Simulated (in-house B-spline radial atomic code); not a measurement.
# Fl⁺: excited configurations, part 2 of 2

Aim: the energies of several excited configurations of Fl⁺ above a reference configuration, each from its own self-consistent run.

Calculated with an in-house B-spline radial atomic code; Dirac-Coulomb Hartree-Fock. Aim: the energies of several excited configurations of Fl⁺ above a reference configuration, each from its own self-consistent run. Earlier steps stand in the parts before.

**5. Run with [Xe] 4f14 5d10 5f14 6s2 6p5 6d10 7s2 7p1 11d1**

Settings, as recorded:

```ini
Z = 114
electrons = 113.0
configuration = [Xe] 4f14 5d10 5f14 6s2 6p5 6d10 7s2 7p1 11d1
hamiltonian = dirac
method = hf
spin_polarised = False
nucleus = fermi
rms_radius = 6.103572572549927
mass_number = 290
atomic_mass = 290.191875
speed_of_light = 137.035999084
```

Results of the run:

```text
{
  "status": "converged",
  "scf [iteration, energy, orbital gradient]": [
    [1, -49701.9913603, 4.37],
    [2, -49711.2367452, 0.357],
    [3, -49711.7761859, 0.136],
    [4, -49711.8280553, 0.0567],
    [5, -49711.8350391, 0.011],
    [6, -49711.8356722, 0.00115],
    [7, -49711.835683, 0.000124],
    [8, -49711.8356832, 3.24e-05],
    [9, -49711.8356832, 7.77e-06],
    [10, -49711.8356832, 1.17e-06],
    [11, -49711.8356832, 4.68e-08]
  ],
  "energy [hartree]": {"total": -49711.8356832, "kinetic": 72373.9369352, "nuclear": -138901.762216, "coulomb": 17513.386079, "exact_exchange": -697.396481251},
  "breit [hartree]": {"gaunt": 95.25262, "retardation": -9.567368, "frequency_dependence": -2.756179},
  "qed [hartree]": {"uehling": -35.48351, "wichmann_kroll": 2.262068},
  "recoil [hartree]": 0.04403302,
  "orbitals [hartree, bohr; first row names the columns]": [
    ["name", "occ", "eps", "<r>"],
    ["1s1/2", 2.0, -7425.237, 0.0094847],
    ["2s1/2", 2.0, -1531.5945, 0.038857],
    ["2p1/2", 2.0, -1492.5459, 0.029977],
    ["2p3/2", 4.0, -1050.8281, 0.043711],
    ["3s1/2", 2.0, -416.91085, 0.10333],
    ["3p1/2", 2.0, -397.73958, 0.095355],
    ["3p3/2", 4.0, -289.90886, 0.11975],
    ["3d3/2", 4.0, -259.95762, 0.10209],
    ["3d5/2", 6.0, -242.06643, 0.10865],
    ["4s1/2", 2.0, -122.94368, 0.22194],
    ["4p1/2", 2.0, -113.45279, 0.21729],
    ["4p3/2", 4.0, -82.285721, 0.26079],
    ["4d3/2", 4.0, -67.514161, 0.25212],
    ["4d5/2", 6.0, -62.558449, 0.26365],
    ["5s1/2", 2.0, -33.986625, 0.44041],
    ["5p1/2", 2.0, -29.630933, 0.44729],
    ["5p3/2", 4.0, -20.672635, 0.5309],
    ["4f5/2", 6.0, -43.221207, 0.24284],
    ["4f7/2", 8.0, -41.772629, 0.24818],
    ["5d3/2", 4.0, -14.247637, 0.55862],
    ["5d5/2", 6.0, -12.968004, 0.5833],
    ["5f5/2", 6.0, -5.1899936, 0.66449],
    ["5f7/2", 8.0, -4.9107759, 0.67953],
    ["6s1/2", 2.0, -7.4863445, 0.89091],
    ["6p1/2", 1.6667, -5.8454922, 0.94598],
    ["6p3/2", 3.3333, -3.7985251, 1.1616],
    ["6d3/2", 4.0, -1.678372, 1.4262],
    ["6d5/2", 6.0, -1.500593, 1.5183],
    ["7s1/2", 2.0, -1.3467189, 2.0546],
    ["7p1/2", 0.33333, -0.95888122, 2.3835],
    ["7p3/2", 0.66667, -0.69838839, 3.0304],
    ["11d3/2", 0.4, -0.039410197, 36.678],
    ["11d5/2", 0.6, -0.038975933, 37.117]
  ],
  "sum_r [bohr^k]": {"-1": 1219.513, "1": 95.18968, "2": 1595.817},
  "energy_minus_base [hartree]": 3.80391561
}
```

It took 6.7 s on 1 thread, shared host.

Radial density 4πr²n(r) and radial functions P(r) = rR(r):

| r (bohr) | 4πr²n | 6p3/2 | 7p3/2 | 11d5/2 |
| --- | --- | --- | --- | --- |
| 0.00233 | 162.3 | 0.0150 | 0.0052 | 0.0000 |
| 0.00415 | 207.1 | 0.0383 | 0.0133 | 0.0000 |
| 0.00737 | 202.5 | 0.0894 | 0.0309 | 0.0002 |
| 0.0131 | 174.6 | 0.1761 | 0.0610 | 0.0009 |
| 0.0233 | 218.3 | 0.2415 | 0.0836 | 0.0033 |
| 0.0414 | 208.5 | 0.0874 | 0.0301 | 0.0087 |
| 0.0736 | 225.2 | -0.2908 | -0.1007 | 0.0117 |
| 0.131 | 175.0 | -0.0065 | -0.0011 | -0.0042 |
| 0.232 | 176.9 | 0.3819 | 0.1297 | -0.0139 |
| 0.413 | 77.21 | -0.6191 | -0.2130 | 0.0214 |
| 0.734 | 45.97 | 0.5198 | 0.2102 | -0.0079 |
| 1.30 | 16.37 | 0.9827 | 0.0880 | -0.0392 |
| 2.32 | 3.333 | 0.1739 | -0.6341 | 0.0370 |
| 4.12 | 0.1945 | 0.0042 | -0.4194 | 0.0893 |
| 7.33 | 0.009179 | 0.0000 | -0.0398 | -0.0866 |
| 13.0 | 0.007091 | 0.0000 | -0.0002 | 0.0794 |
| 23.1 | 0.02088 | 0.0000 | 0.0000 | -0.1416 |
| 41.1 | 0.05088 | 0.0000 | 0.0000 | 0.2251 |
| 73.1 | 5.273e-05 | 0.0000 | 0.0000 | 0.0076 |
| 130 | 1.372e-14 | 0.0000 | 0.0000 | 0.0000 |

On the record's full grid the radial density has clear maxima near r = 0.0055, 0.031, 0.098, 23, 41 bohr.

**6. Configuration [Rn] 5f13 6d10 7s2 7p1 8p1**

Settings: those of step 5 with these lines changed.

```diff
@@ -2,3 +2,3 @@
 electrons = 113.0
-configuration = [Xe] 4f14 5d10 5f14 6s2 6p5 6d10 7s2 7p1 11d1
+configuration = [Rn] 5f13 6d10 7s2 7p1 8p1
 hamiltonian = dirac
```

Results of the run:

```text
{
  "status": "converged",
  "scf [iteration, energy, orbital gradient]": [
    [1, -49701.8027526, 4.36],
    [2, -49711.0841472, 0.346],
    [3, -49711.6051906, 0.135],
    [4, -49711.6595234, 0.0565],
    [5, -49711.6677234, 0.0112],
    [6, -49711.6684517, 0.00124],
    [7, -49711.6684779, 0.000182],
    [8, -49711.668482, 0.000105],
    [9, -49711.6684828, 4.33e-05],
    [10, -49711.6684829, 4.02e-06],
    [11, -49711.6684829, 1.19e-06],
    [12, -49711.6684829, 5.46e-07]
  ],
  "energy [hartree]": {"total": -49711.6684829, "kinetic": 72378.7420651, "nuclear": -138898.632505, "coulomb": 17505.1836358, "exact_exchange": -696.961678943},
  "breit [hartree]": {"gaunt": 95.28013, "retardation": -9.571194, "frequency_dependence": -2.757695},
  "qed [hartree]": {"uehling": -35.48564, "wichmann_kroll": 2.262228},
  "recoil [hartree]": 0.04402338,
  "orbitals [hartree, bohr; first row names the columns]": [
    ["name", "occ", "eps", "<r>"],
    ["1s1/2", 2.0, -7425.2887, 0.0094847],
    ["2s1/2", 2.0, -1531.699, 0.038858],
    ["2p1/2", 2.0, -1492.6402, 0.029977],
    ["2p3/2", 4.0, -1050.9407, 0.043712],
    ["3s1/2", 2.0, -417.06181, 0.10333],
    ["3p1/2", 2.0, -397.88828, 0.095356],
    ["3p3/2", 4.0, -290.06044, 0.11975],
    ["3d3/2", 4.0, -260.10343, 0.10209],
    ["3d5/2", 6.0, -242.21434, 0.10865],
    ["4s1/2", 2.0, -123.08756, 0.22192],
    ["4p1/2", 2.0, -113.59789, 0.21726],
    ["4p3/2", 4.0, -82.423358, 0.26075],
    ["4d3/2", 4.0, -67.649752, 0.25208],
    ["4d5/2", 6.0, -62.692341, 0.2636],
    ["5s1/2", 2.0, -34.095596, 0.43994],
    ["5p1/2", 2.0, -29.734829, 0.44642],
    ["5p3/2", 4.0, -20.744313, 0.52924],
    ["4f5/2", 6.0, -43.354565, 0.24303],
    ["4f7/2", 8.0, -41.90534, 0.24837],
    ["5d3/2", 4.0, -14.291378, 0.55729],
    ["5d5/2", 6.0, -13.000928, 0.5816],
    ["6s1/2", 2.0, -7.5146848, 0.88787],
    ["6p1/2", 2.0, -5.8184205, 0.94117],
    ["6p3/2", 4.0, -3.7230623, 1.1549],
    ["5f5/2", 5.5714, -5.2269122, 0.65966],
    ["5f7/2", 7.4286, -4.9417764, 0.67423],
    ["6d3/2", 4.0, -1.5926162, 1.4096],
    ["6d5/2", 6.0, -1.4130309, 1.5007],
    ["7s1/2", 2.0, -1.2342524, 2.0455],
    ["7p1/2", 0.33333, -0.83365549, 2.3257],
    ["7p3/2", 0.66667, -0.57354676, 2.9444],
    ["8p1/2", 0.33333, -0.2420705, 6.5083],
    ["8p3/2", 0.66667, -0.21218924, 7.602]
  ],
  "sum_r [bohr^k]": {"-1": 1219.485, "1": 65.50326, "2": 124.3768},
  "energy_minus_base [hartree]": 3.97111594
}
```

Wall time 2.1 s (1 thread, shared host).

**7. Configuration [Rn] 5f13 6d10 7s2 7p1 10s1**

Settings: those of step 6 with these lines changed.

```diff
@@ -2,3 +2,3 @@
 electrons = 113.0
-configuration = [Rn] 5f13 6d10 7s2 7p1 8p1
+configuration = [Rn] 5f13 6d10 7s2 7p1 10s1
 hamiltonian = dirac
```

Results of the run:

```text
{
  "status": "converged",
  "scf [iteration, energy, orbital gradient]": [
    [1, -49701.6749847, 4.36],
    [2, -49711.0277355, 0.346],
    [3, -49711.4926441, 0.135],
    [4, -49711.5457792, 0.0567],
    [5, -49711.5529307, 0.0113],
    [6, -49711.5535848, 0.00127],
    [7, -49711.5535948, 6.25e-05],
    [8, -49711.5535949, 1.69e-05],
    [9, -49711.5535949, 6.04e-06],
    [10, -49711.5535949, 5.49e-07]
  ],
  "energy [hartree]": {"total": -49711.5535949, "kinetic": 72378.622794, "nuclear": -138888.994664, "coulomb": 17495.7737925, "exact_exchange": -696.955517647},
  "breit [hartree]": {"gaunt": 95.27996, "retardation": -9.571169, "frequency_dependence": -2.757674},
  "qed [hartree]": {"uehling": -35.48569, "wichmann_kroll": 2.26223},
  "recoil [hartree]": 0.04402333,
  "orbitals [hartree, bohr; first row names the columns]": [
    ["name", "occ", "eps", "<r>"],
    ["1s1/2", 2.0, -7425.3734, 0.0094847],
    ["2s1/2", 2.0, -1531.7835, 0.038858],
    ["2p1/2", 2.0, -1492.7246, 0.029977],
    ["2p3/2", 4.0, -1051.0251, 0.043712],
    ["3s1/2", 2.0, -417.14613, 0.10333],
    ["3p1/2", 2.0, -397.97255, 0.095356],
    ["3p3/2", 4.0, -290.14471, 0.11975],
    ["3d3/2", 4.0, -260.18773, 0.10209],
    ["3d5/2", 6.0, -242.29863, 0.10865],
    ["4s1/2", 2.0, -123.17182, 0.22192],
    ["4p1/2", 2.0, -113.6821, 0.21726],
    ["4p3/2", 4.0, -82.507558, 0.26075],
    ["4d3/2", 4.0, -67.733993, 0.25208],
    ["4d5/2", 6.0, -62.776584, 0.2636],
    ["5s1/2", 2.0, -34.17977, 0.43994],
    ["5p1/2", 2.0, -29.818932, 0.44642],
    ["5p3/2", 4.0, -20.8284, 0.52924],
    ["4f5/2", 6.0, -43.438805, 0.24303],
    ["4f7/2", 8.0, -41.989582, 0.24837],
    ["5d3/2", 4.0, -14.37549, 0.55728],
    ["5d5/2", 6.0, -13.085054, 0.58159],
    ["6s1/2", 2.0, -7.5985225, 0.88786],
    ["6p1/2", 2.0, -5.902144, 0.94118],
    ["6p3/2", 4.0, -3.8068006, 1.1548],
    ["5f5/2", 5.5714, -5.3109667, 0.65965],
    ["5f7/2", 7.4286, -5.0258354, 0.67422],
    ["6d3/2", 4.0, -1.67592, 1.409],
    ["6d5/2", 6.0, -1.4963261, 1.4997],
    ["7s1/2", 2.0, -1.3153595, 2.0432],
    ["7p1/2", 0.33333, -0.92286379, 2.375],
    ["7p3/2", 0.66667, -0.66339102, 3.0225],
    ["10s1/2", 1.0, -0.09153274, 16.536]
  ],
  "sum_r [bohr^k]": {"-1": 1219.401, "1": 74.85635, "2": 371.5148},
  "energy_minus_base [hartree]": 4.08600393
}
```

It took 3.7 s on 1 thread, shared host.

**8. The excitation energies**

This closing draws on all 2 parts.

| net move | configuration | energy above the reference (eV) | largest <r> (bohr) |
| --- | --- | --- | --- |
| 7p → 8p | [Rn] 5f14 6d10 7s2 8p1 | 7.766 | 8.00 |
| 7p → 8g | [Rn] 5f14 6d10 7s2 8g1 | 12.157 | 43.0 |
| 6p → 11d | [Xe] 4f14 5d10 5f14 6s2 6p5 6d10 7s2 7p1 11d1 | 103.51 | 37.1 |
| 5f → 8p | [Rn] 5f13 6d10 7s2 7p1 8p1 | 108.06 | 7.60 |
| 5f → 10s | [Rn] 5f13 6d10 7s2 7p1 10s1 | 111.19 | 16.5 |
| 5f → 11p | [Rn] 5f13 6d10 7s2 7p1 11p1 | 112.26 | 29.2 |

Quantum defects of the promoted electron, δ = n − ζ/√(−2ε) with ζ = 2 and ε its orbital energy in hartree:

| promotion | δ |
| --- | --- |
| 7p → 8p | 4.778 |
| 7p → 8g | 0.001 |
| 6p → 11d | 3.853 |
| 5f → 8p | 5.000 |
| 5f → 10s | 5.326 |
| 5f → 11p | 4.844 |

At the bottom stands 7p → 8p (7.766 eV), at the top 5f → 11p (112.26 eV). Of those tabulated, the defect is largest for 10s (5.33) and least for 8g (0.00): low angular momentum penetrates the core, high angular momentum stays outside it. Two partly filled shells share a symmetry and can mix in the average, which may lower the energy, for: 6p → 11d; 5f → 8p; 5f → 11p. These are averages over configurations, without correlation, not spectroscopic levels.
